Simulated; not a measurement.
# GdCu (Pm-3m): melt, quench and glass

What does a liquid and a glass of the formula of GdCu (Pm-3m) look like? Random packing, a short run at 2760 K, a quench and a relaxation.

Method: DFT PBE, scalar-relativistic, plane waves, PAW.

1 further run of the same task is left out (set aside as unsound or not needed). Runs told in other sessions of the task aren't counted.

### Step 1. The starting structure

The cell holds 18 atoms (Cu9Gd9): a = 7.661 Å, b = 7.661 Å, c = 7.661 Å, α = 90.00°, β = 90.00°, γ = 90.00°.

Coordinates:

```xyz
18
Lattice="7.6609 0.0000 0.0000 0.0000 7.6609 0.0000 0.0000 0.0000 7.6609" Properties=species:S:1:pos:R:3 pbc="T T T"
Cu    6.3604    6.1443    1.0913
Cu    1.4333    0.1401    0.2572
Cu    3.6757    1.2473    4.7430
Cu    3.7441    1.2657    1.8577
Cu    6.3203    7.4125    4.6996
Cu    7.2955    2.3255    2.5210
Cu    3.5375    5.2494    5.4735
Cu    0.9205    3.6434    7.1602
Cu    3.2969    4.0360    1.2975
Gd    4.8116    3.6811    4.0755
Gd    6.2907    3.2643    0.4592
Gd    1.1999    6.9495    4.8648
Gd    1.7699    3.4509    3.4758
Gd    6.7704    4.8889    5.8187
Gd    3.9367    6.9593    7.3147
Gd    3.7640    6.7443    3.0907
Gd    3.5900    2.4914    7.0667
Gd    6.8304    0.4726    7.0812
```

The host was relaxed before at PBE: a = 3.515 Å, b = 3.515 Å, c = 3.515 Å, α = 90.00°, β = 90.00°, γ = 90.00° (conventional cell), 21.720 Å³/atom.

### Step 2. Relaxing the overlaps of the random packing

Contents of input.yaml:

```yaml
crystal:
  lattice:
    - [7.6608578341, 0.0, 0.0]
    - [0.0, 7.6608578341, 0.0]
    - [0.0, 0.0, 7.6608578341]
  atoms:
    - { symbol: Cu, position: [0.8302407002, 0.8020375392, 0.1424571603] }
    - { symbol: Cu, position: [0.187097555, 0.0182836621, 0.0335731029] }
    - { symbol: Cu, position: [0.4798037042, 0.162820991, 0.6191166791] }
    - { symbol: Cu, position: [0.4887309951, 0.1652206757, 0.242495149] }
    - { symbol: Cu, position: [0.8250062375, 0.967576379, 0.6134572445] }
    - { symbol: Cu, position: [0.9523036186, 0.3035582965, 0.3290781545] }
    - { symbol: Cu, position: [0.4617600351, 0.6852242472, 0.7144763986] }
    - { symbol: Cu, position: [0.1201569564, 0.4755861734, 0.9346497401] }
    - { symbol: Cu, position: [0.4303526245, 0.5268392047, 0.1693680166] }
    - { symbol: Gd, position: [0.6280783942, 0.4805051354, 0.5319949112], spin: 7.66 }
    - { symbol: Gd, position: [0.8211438496, 0.4260955884, 0.0599430098], spin: 7.66 }
    - { symbol: Gd, position: [0.1566267333, 0.907143446, 0.6350251293], spin: 7.66 }
    - { symbol: Gd, position: [0.2310344467, 0.450453833, 0.4537061221], spin: 7.66 }
    - { symbol: Gd, position: [0.8837592642, 0.6381722718, 0.7595383198], spin: 7.66 }
    - { symbol: Gd, position: [0.5138658057, 0.9084198852, 0.9548185677], spin: 7.66 }
    - { symbol: Gd, position: [0.4913282608, 0.8803611502, 0.4034357993], spin: 7.66 }
    - { symbol: Gd, position: [0.4686194881, 0.3252125868, 0.9224443904], spin: 7.66 }
    - { symbol: Gd, position: [0.8915922633, 0.0616855245, 0.924333544], spin: 7.66 }
basis:
  ecutwfc: 420
kpoints:
  mp_grid: { grid: [1, 1, 1] }
hamiltonian:
  xc: pbe
scf:
  occupations: { method: gaussian, width: 0.1 }
  lower_state_search: "off"
  convergence: { dr2_threshold: 0.0001 }
output:
  forces: true
  stress: false
  eigenvalues: true
  populations: true
magnetization:
  spin_polarized: true
relax:
  adjacent_minimum: "off"
  f_tol: 0.3
  max_steps: 10
```

The run is started by

```sh
dft run input.yaml --threads 8 --pin off --max-ram 14336MiB --backend cpu --events-out ev --progress --plain --runs-dir out
```

Log:

```text
Warning: scf.convergence.dr2_threshold = 1e-4 eV is looser than this run's default, which is 1e-7 eV or tighter. The error in the forces grows as the threshold's square root, so leave the key out unless less accurate forces are enough
Warning: RAYON_NUM_THREADS=8 ignored (pool sized by the plan → 8); use --threads N
Gd: projections on atomic orbitals take those of the free atom [Kr 4d10] 4f7 5s2 5p6 5d1 6s2, of charge +0.00 (hamiltonian.pseudopotentials.projection_atoms); the dataset's partial waves leave at most 2.5e-4 of an orbital's norm unspanned inside its sphere
Engine: dft, aarch64-unknown-linux-gnu
Pseudopotentials: kind: paw
Pseudopotential: Cu, paw, valence charge 19, recommended cutoff 420 eV (normal), Cu.paw
Pseudopotential: Gd, paw, valence charge 18, recommended cutoff 420 eV (normal), Gd.paw
Functional definition: PBE
  parameter kappa = 0.804
  parameter beta = 0.06672455060314922
  exchange = pbe_x(kappa = kappa, mu = beta*pi^2/3)
  correlation = pbe_c(beta = beta)
Crystal: 18 atoms, lattice volume = 449.606 Å³
Basis set: ecut = 420 eV, 8733 PW (Γ), exchange–correlation on 108×108×108 points (8 copies of the dense FFT grid, shifted against one another)
Bands: 242, of which v1, the nominal top of the filled ones, is band 167 counted from 1 (166 counted from 0)
Symmetry: 1 space group operations
Space group: P1 (ITA 1), of the structure as read, at distance tolerance 7.7e-5 Å
Magnetic group: BNS 1.1 (UNI 1), of the structure as read, at distance tolerance 7.7e-5 Å
k-points: 1
Non-local potential: Cu, projectors of the file, l = 0: 3, l = 1: 2, l = 2: 3, l = 3: 1
Non-local potential: Gd, projectors of the file, l = 0: 3, l = 1: 2, l = 2: 2, l = 3: 3
PAW form: soft (Blöchl's): semilocal exchange-correlation on the pseudo side does not see the compensation charge
PAW one-centre angular grid: Cu, 590 points (default); XC on 64 Gauss nodes
PAW one-centre angular grid: Gd, 590 points (default); XC on 64 Gauss nodes
Initial density: superposition of atomic densities (chi_scale 0.1, normalization cell)
Starting moments: Σ|m| = 68.94 μB on 9 of 18 sites
Initial wavefunctions: pseudopotential atomic-orbital guess
Functional: x = pbe(κ = 0.804, μ = 0.2195149727645171), c = pbe(β = 0.06672455060314922)
SCF iter   1: F=—  HF=-143601.573557 eV  |F-HF|=—  |Δ(HF+E_count)|=         —  Δρ=2.20e-1 (↑2.18e-1 ↓2.20e-1)  dr2=3.04e2  dr2_m=1.27e2  M=67.071 μB ∫|m|=68.630 μB  β_m=0.15  ethr=3.10e-3  ⟨swp⟩=5.5  Hψ=1499  notcnv=0  defer=9
Mixer restart at iter 1: flushing history
preconditioner: auto → Kerker (q_TF=auto, 2.595 Å⁻¹)  [metal: Δε(μ)=0.046 eV  Ē_g=8.451 eV  σ=0.100 eV  W_gap=0.26  n_scr=146 (ndim 8)  ℏωp=27.3 eV  f_vac=0.033  D(μ)=38.00/eV (n_scr^D=460)]
spin=Collinear: Kerker preconditioning applied to the charge; magnetization (m = ρ↑ − ρ↓) channel mixes plain (no charge-response kernel on spin).
SCF iter   2: F=—  HF=-143594.536153 eV  |F-HF|=—  |Δ(HF+E_count)|=    7.04e0  Δρ=1.95e-1 (↑1.47e-1 ↓1.95e-1)  dr2=2.18e1  dr2_m=1.18e2  M=70.094 μB ∫|m|=70.650 μB  β_m=0.17  ethr=3.10e-3  ⟨swp⟩=4.0  Hψ=1013  notcnv=0  defer=66
Mixer restart at iter 2: flushing history
SCF iter   3: F=—  HF=-143593.274934 eV  |F-HF|=—  |Δ(HF+E_count)|=    1.26e0  Δρ=1.64e-1 (↑1.23e-1 ↓1.64e-1)  dr2=1.88e1  dr2_m=8.31e1  M=69.501 μB ∫|m|=70.036 μB  β_m=0.30  ethr=3.10e-3  ⟨swp⟩=2.0  Hψ=608  notcnv=0  defer=66
Mixer restart at iter 3: flushing history
SCF iter   4: F=—  HF=-143590.646008 eV  |F-HF|=—  |Δ(HF+E_count)|=    2.63e0  Δρ=1.18e-1 (↑8.72e-2 ↓1.18e-1)  dr2=1.54e1  dr2_m=4.22e1  M=68.760 μB ∫|m|=69.183 μB  β_m=0.60  ethr=3.10e-3  ⟨swp⟩=2.5  Hψ=773  notcnv=0  defer=66
Mixer restart at iter 4: flushing history
SCF iter   5: F=—  HF=-143586.433397 eV  |F-HF|=—  |Δ(HF+E_count)|=    4.21e0  Δρ=5.41e-2 (↑3.69e-2 ↓5.41e-2)  dr2=1.14e1  dr2_m=7.60e0  M=67.435 μB ∫|m|=67.731 μB  β_m=1.00  ethr=3.10e-3  ⟨swp⟩=2.5  Hψ=844  notcnv=0  defer=66
[... 18 lines left out ...]
SCF iter  22: F=-143606.467921 eV  HF=-143606.467943 eV  |F-HF|=2.12e-5  |Δ(HF+E_count)|=   1.74e-6  Δρ=4.55e-5 (↑2.68e-5 ↓4.55e-5)  dr2=3.29e-5  dr2_m=1.42e-6  M=67.124 μB ∫|m|=67.398 μB  ethr=3.00e-8  ⟨swp⟩=11.0  Hψ=2282  notcnv=0
SCF 1 converged in 22 iterations: F = -143606.467921 eV  dr2 = 3.29e-5
relax step   1: F+E_penalty+E_count = -143606.46792127 eV  Δ(F+E_penalty+E_count) = +0.000e0 eV  max|allowed force component| = 2.703e0 eV/Å  Δτ_max = 0.0000 Å  (22 SCF iters, accepted)
[... 19 lines left out ...]
relax step   2: F+E_penalty+E_count = -143608.70574183 eV  Δ(F+E_penalty+E_count) = -2.238e0 eV  max|allowed force component| = 1.782e0 eV/Å  Δτ_max = 0.1947 Å  (12 SCF iters, accepted)
[... 57 lines left out ...]
relax step   5: F+E_penalty+E_count = -143613.07539631 eV  Δ(F+E_penalty+E_count) = -1.095e0 eV  max|allowed force component| = 1.094e0 eV/Å  Δτ_max = 0.1943 Å  (13 SCF iters, accepted)
[... 100 lines left out ...]
relax step  10: F+E_penalty+E_count = -143616.33134653 eV  Δ(F+E_penalty+E_count) = -3.923e-1 eV  max|allowed force component| = 9.490e-1 eV/Å  Δτ_max = 0.1951 Å  (16 SCF iters, accepted)
Step failed. What follows is not a result of the run: it is the report of the last solve that finished, which converged after 16 SCF iterations.
Magnetization: 64.9475 μB (198.9738 up, 134.0262 down)
Absolute magnetization: 65.3440 μB (∫|ρ↑−ρ↓|, with the PAW one-centre terms)
Spin contamination: 0.1829 ħ² per cell (⟨S²⟩ above its minimum at these occupations)
Per-site moments (μB) at R_I (Å): [(0.008189199156456363, 1.0362877856649082), (-0.002882221198198102, 1.062115600367253), (0.01586346644487841, 1.1024915422601453), (-0.007730595315299087, 1.0948140418938228), (0.048095336038229373, 1.051656665439455), (0.0011094166228952484, 1.0362877856649082), (-0.001031758081792912, 1.1571529872055666), (0.0026497138247329266, 1.067793527100596), (0.0034606979309790616, 1.067793527100596), (6.956916398234951, 1.1571529872055666), (6.97228596832822, 1.1636261608601512), (6.985465209248553, 1.176918322331809), (6.942033886374733, 1.2191019375378622), (6.969457496511462, 1.1296002171570176), (6.908310904987114, 1.1582275174512888), (6.924398438057748, 1.140973502090104), (6.941975305910763, 1.1356568156593578), (6.994841707986555, 1.1576173448117753)]
Free energy (F): -143616.331347 eV
Harris-Foulkes:  -143616.331370 eV  (|F-HF|=2.31e-5)
Internal energy: -143616.281615 eV  (E = F + TS)
E sigma→0 (E₀):  -143616.306481 eV
Entropy (-TS):   -0.049731 eV (-2.763 meV/atom)
Fermi energy:    11.678520 eV
--- Per-component energies (eV) ---
  E_band       = -4477.056883
  E_kinetic    = 6293.986815
  E_local      = -68510.522091  (includes V_loc(G=0)·N_el)
  E_nonlocal   = 6119.986983
  E_hartree    = 29957.097443
  E_xc         = -2886.182235
  E_vxc        = -3290.484765  (∫ρ·V_xc dr)
  E_paw        = -73014.671431  (= ΣΔE_a)
  E_vpaw       = -5003.946437  (= ΣTr[D̂ρ^β])
  E_aug_tail   = 0.002522  (compensation charges beyond the density's cutoff)
  E_ewald      = -41575.979621
  E_smearing   = -0.049731  (= −TS)
  E_closure    = 0.000000  (closes the sum)
  Σ components = -143616.331347   (vs F -143616.331347, Δ=0.00e0)
--- Forces (eV/Å), atoms counted from 1 ---
  atom   1  Cu     0.24479114    -0.20404754    -0.20930729
  atom   2  Cu     0.05740754     0.14358081     0.31560704
  atom   3  Cu    -0.16699372    -0.12844070     0.11998073
  atom   4  Cu     0.03100318    -0.05446791     0.02714297
  atom   5  Cu     0.03994246     0.19502204     0.29545589
  atom   6  Cu    -0.16273328    -0.04336729    -0.08607484
  atom   7  Cu    -0.09767272     0.03277372    -0.15952870
  atom   8  Cu     0.09692648     0.29422317     0.23148121
  atom   9  Cu    -0.09819352     0.14726932     0.15781266
  atom  10  Gd     0.01857357    -0.11453520     0.16609176
  atom  11  Gd    -0.08737889    -0.17018930    -0.01481714
  atom  12  Gd    -0.09459898    -0.19437657    -0.94900526
  atom  13  Gd    -0.09648523    -0.19325094     0.02175336
  atom  14  Gd     0.23916259     0.10973032     0.14106028
  atom  15  Gd    -0.31076550    -0.01989964    -0.18203296
  atom  16  Gd     0.26462573     0.02332090     0.06543514
  atom  17  Gd     0.01403313     0.13366136     0.02525809
  atom  18  Gd     0.10824198     0.04259030     0.03279660
  max |Σ_I F_I| component: 8.90e-4 eV/Å
--- Band table (eV) ---
[... 2 lines left out ...]
End of that report.
Error: geometry relaxation did not converge after 10 steps: max|allowed force component| = 9.49e-1 eV/Å (threshold 3.0e-1). Raise `relax.max_steps` over both its present limit and 10, loosen `relax.f_tol`, or start from a geometry closer to equilibrium. Where this run's directory can be resumed (`checkpoint.write`), a resume goes on for up to `relax.max_steps` more
```

It took 65 s on 8 threads of Arm Neoverse V1, shared host; peak memory 0.99 GiB.

The steps of the relaxation:

```tsv
step	energy from step 1 (eV/cell)	largest force component (eV/Å)
1	0.0000	2.7027
2	-2.2378	1.7825
3	-4.1197	1.4526
4	-5.5126	1.3497
5	-6.6075	1.0940
6	-7.5990	0.7111
7	-8.3889	0.6181
8	-9.0406	0.7888
9	-9.4711	0.9106
10	-9.8634	0.9490
```

Step 1 is the start. It did not converge within 10 steps.

The atom that moved most is Cu6, by 1.17 Å.

### Step 3. The hot run at 2760 K

Contents of input.yaml:

```yaml
crystal:
  lattice:
    - [7.6608578341, 0.0, 0.0]
    - [0.0, 7.6608578341, 0.0]
    - [0.0, 0.0, 7.6608578341]
  atoms:
    - { symbol: Cu, position: [0.914836452, 0.8662331483, 0.1520649548] }
    - { symbol: Cu, position: [0.2061913997, 0.0337768962, 0.1544374045] }
    - { symbol: Cu, position: [0.4776788813, 0.1156841726, 0.5953142714] }
    - { symbol: Cu, position: [0.487094537, 0.2100108153, 0.2547458839] }
    - { symbol: Cu, position: [0.8088925724, 1.0069390618, 0.5816011857] }
    - { symbol: Cu, position: [0.922817412, 0.1554455161, 0.3064333069] }
    - { symbol: Cu, position: [0.4250567065, 0.6315429818, 0.6598063963] }
    - { symbol: Cu, position: [0.1480442562, 0.5520872586, 0.9727197869] }
    - { symbol: Cu, position: [0.4049523, 0.5621443568, 0.1919738013] }
    - { symbol: Gd, position: [0.6881519164, 0.411549603, 0.531476773], spin: 7.66 }
    - { symbol: Gd, position: [0.7618693789, 0.4817858626, 0.1502398328], spin: 7.66 }
    - { symbol: Gd, position: [0.1614401451, 0.8937037011, 0.5416984742], spin: 7.66 }
    - { symbol: Gd, position: [0.2014501552, 0.3787182928, 0.4729767969], spin: 7.66 }
    - { symbol: Gd, position: [0.8673823668, 0.6826138943, 0.7939266244], spin: 7.66 }
    - { symbol: Gd, position: [0.4892731442, 0.8710473611, 0.9297093295], spin: 7.66 }
    - { symbol: Gd, position: [0.5687750764, 0.8549144419, 0.3589054985], spin: 7.66 }
    - { symbol: Gd, position: [0.4036884729, 0.3083888321, 0.9063406671], spin: 7.66 }
    - { symbol: Gd, position: [0.9239056713, 0.1686103604, 0.8895404598], spin: 7.66 }
basis:
  ecutwfc: 420
kpoints:
  mp_grid: { grid: [1, 1, 1] }
hamiltonian:
  xc: pbe
scf:
  occupations: { method: gaussian, width: 0.1 }
  lower_state_search: "off"
  convergence: { dr2_threshold: 1.0e-06 }
output:
  forces: true
  stress: true
  eigenvalues: true
  populations: true
magnetization:
  spin_polarized: true
md:
  timestep: 3.0
  n_steps: 166
  ensemble: nvt_langevin
  friction: 0.04
  temperature: 2760
  initial_velocities: maxwell_boltzmann
  seed: 988559
```

The run is started by

```sh
dft run input.yaml --threads 8 --pin off --max-ram 14336MiB --backend cpu --events-out ev --progress --plain --runs-dir out
```

Log, cut to the lines that bear on the results:

```text
Warning: md: disabling space-group detection — thermal motion breaks the input geometry's symmetry, so no spatial operation reduces the k-mesh or symmetrises the density; time reversal is kept, so that k and −k are solved as one point where they differ and the mesh holds both, and exact [...]
Warning: scf.convergence.dr2_threshold = 1e-6 eV is looser than this run's default, which is 1e-7 eV or tighter. The error in the forces grows as the threshold's square root, so leave the key out unless less accurate forces are enough
Warning: output.stress: scf.convergence.dr2_threshold = 1e-6 eV is looser than the 1.8e-9 eV advised for a printed stress (1e-10 eV for each atom of the cell: 18). What an SCF threshold leaves in a stress goes as its square root, and in the free energy as the threshold itself, and one [...]
Warning: RAYON_NUM_THREADS=8 ignored (pool sized by the plan → 8); use --threads N
[...]
Bands: 242, of which v1, the nominal top of the filled ones, is band 167 counted from 1 (166 counted from 0)
Symmetry: 1 space group operations
k-points: 1
[...]
Starting moments: Σ|m| = 68.94 μB on 9 of 18 sites
[...]
SCF iter   1: F=—  HF=-143607.658692 eV  |F-HF|=—  |Δ(HF+E_count)|=         —  Δρ=2.27e-1 (↑2.16e-1 ↓2.27e-1)  dr2=2.36e2  dr2_m=1.41e2  M=68.603 μB ∫|m|=70.405 μB  β_m=1.00  ethr=3.10e-3  ⟨swp⟩=5.5  Hψ=1499  notcnv=0  defer=6
[...]
spin=Collinear: Kerker preconditioning applied to the charge; magnetization (m = ρ↑ − ρ↓) channel mixes plain (no charge-response kernel on spin).
[...]
spin-set hold released at iteration 10 (site moments contracting): the magnetisation degrees of freedom join the quasi-Newton model from the next iteration; the mixer history was flushed
[...]
SCF iter  27: F=—  HF=-143616.331379 eV  |F-HF|=—  |Δ(HF+E_count)|=   3.52e-7  Δρ=1.14e-5 (↑7.17e-6 ↓1.14e-5)  dr2=2.32e-6  dr2_m=1.42e-7  M=64.949 μB ∫|m|=65.304 μB  β_m=0.59  ethr=2.23e-9  ⟨swp⟩=2.0  Hψ=551  notcnv=0  defer=68
```

### Step 4. The log goes on: melt, thermostat set to 2760 K

Output, continued, cut to the lines that bear on the results:

```text
SCF iter  28: F=—  HF=-143616.331379 eV  |F-HF|=—  |Δ(HF+E_count)|=   5.85e-7  Δρ=1.14e-5 (↑4.68e-6 ↓1.14e-5)  dr2=1.44e-6  dr2_m=1.27e-7  M=64.949 μB ∫|m|=65.304 μB  β_m=0.68  ethr=6.97e-10  ⟨swp⟩=2.0  Hψ=640  notcnv=0  defer=68
[...]
md step    75: t =   225.00 fs  T =  2628.8 K  F+E_penalty+E_count = -143615.18356472 eV  E_kin = 6.116329 eV  P_inst = -0.9195 GPa  (16 SCF iters)
[...]
md step    98: t =   294.00 fs  T =  2038.9 K  F+E_penalty+E_count = -143615.34540193 eV  E_kin = 4.743939 eV  P_inst = 0.1604 GPa  (21 SCF iters)
md step    99: t =   297.00 fs  T =  2306.0 K  F+E_penalty+E_count = -143615.39970036 eV  E_kin = 5.365241 eV  P_inst = 0.3320 GPa  (20 SCF iters)
```

### Step 5. The log goes on: melt, thermostat set to 2760 K

The log, continued, cut to the lines that bear on the results:

```text
md step   100: t =   300.00 fs  T =  2662.8 K  F+E_penalty+E_count = -143615.48213629 eV  E_kin = 6.195503 eV  P_inst = 0.5111 GPa  (20 SCF iters)
[...]
md step   116: t =   348.00 fs  T =  2188.6 K  F+E_penalty+E_count = -143615.25488831 eV  E_kin = 5.092153 eV  P_inst = 0.3771 GPa  (14 SCF iters)
[...]
     5     Cu     18.7477    -0.0034
     6     Cu     18.6708     0.0592
     7     Cu     18.7544     0.0318
     8     Cu     18.7722     0.0028
     9     Gd     18.2318     7.5183
    10     Gd     18.1316     7.7764
    11     Gd     18.0989     7.3962
    12     Gd     18.1034     7.4051
    13     Gd     18.1423     7.7863
    14     Gd     17.8518     7.1494
    15     Gd     18.0307     7.5254
    16     Gd     18.1825     7.4504
    17     Gd     18.0545     7.6222
  spilling = 0.004600 (of n_electrons = 333.000000)
```

Wall time 18 min (8 threads of Arm Neoverse V1, shared host); peak memory 1 GiB.

### Step 6. The trajectory

The trajectory, every 12 steps (energies from step 0); msd is the mean square displacement from the start, the centre of mass held:

```tsv
time (fs)	T (K)	potential energy change (meV/atom)	pressure (GPa)	msd Cu (Å²)	msd Gd (Å²)
0.0	2607	0.0	-1.9	0.000	0.000
36.0	2739	58.4	-1.1	0.067	0.017
72.0	2093	119.1	-1.3	0.165	0.054
108.0	2165	92.0	-1.5	0.221	0.074
144.0	3088	53.0	-1.1	0.276	0.102
180.0	3235	55.6	-0.2	0.413	0.179
216.0	1733	67.8	-1.3	0.417	0.241
252.0	2523	61.0	-0.9	0.537	0.334
288.0	2355	61.0	0.2	0.619	0.388
324.0	2424	48.2	0.7	0.794	0.371
360.0	2330	75.4	0.3	0.889	0.410
396.0	3073	79.4	0.4	0.871	0.481
432.0	2018	145.8	0.7	0.894	0.494
468.0	2738	149.7	1.6	0.812	0.524
498.0	2279	198.0	1.7	0.809	0.571
```

time (fs), T (K) and a bar:
```
      0.0       2607 ################
     21.0       2087 ########
     42.0       2149 #########
     66.0       1739 ###
     87.0       2684 #################
    108.0       2165 ##########
    129.0       2945 #####################
    153.0       3134 ########################
    174.0       3142 ########################
    195.0       2724 ##################
    216.0       1733 ###
    237.0       2844 ###################
    261.0       1786 ####
    282.0       2646 #################
    303.0       2541 ###############
    324.0       2424 #############
    345.0       2443 ##############
    369.0       1905 ######
    390.0       3583 ##############################
    411.0       2706 #################
    432.0       2018 #######
    456.0       1497 
    477.0       2918 ####################
    498.0       2279 ###########
```

Pair distribution over the second half of the run:

```tsv
r (Å)	g Cu–Cu	g Cu–Gd	g Gd–Gd
0.68	0.00	0.00	0.00
0.84	0.00	0.00	0.00
1.00	0.00	0.00	0.00
1.16	0.00	0.00	0.00
1.32	0.00	0.00	0.00
1.48	0.00	0.00	0.00
1.64	0.00	0.00	0.00
1.80	0.00	0.00	0.00
1.96	0.02	0.00	0.00
2.12	0.48	0.00	0.00
2.28	1.09	0.11	0.00
2.44	1.62	0.83	0.00
2.60	1.83	1.84	0.00
2.76	1.12	2.39	0.24
2.92	1.20	2.82	0.44
3.08	1.16	2.58	0.46
3.24	1.34	1.65	0.80
3.40	1.40	1.45	0.91
3.56	0.78	1.00	1.68
3.72	0.59	0.80	2.02
```

First peaks of g(r) that rise above 1 (not always the tallest), and, where a minimum follows, the mean number of second-named atoms round a first-named one up to the next minimum:

```tsv
pair	peak (Å)	height	minimum (Å)	neighbours
Cu–Cu	2.52	1.9	-	-
Cu–Gd	3.00	2.8	-	-
```

(Continued in part 2 of 4.)
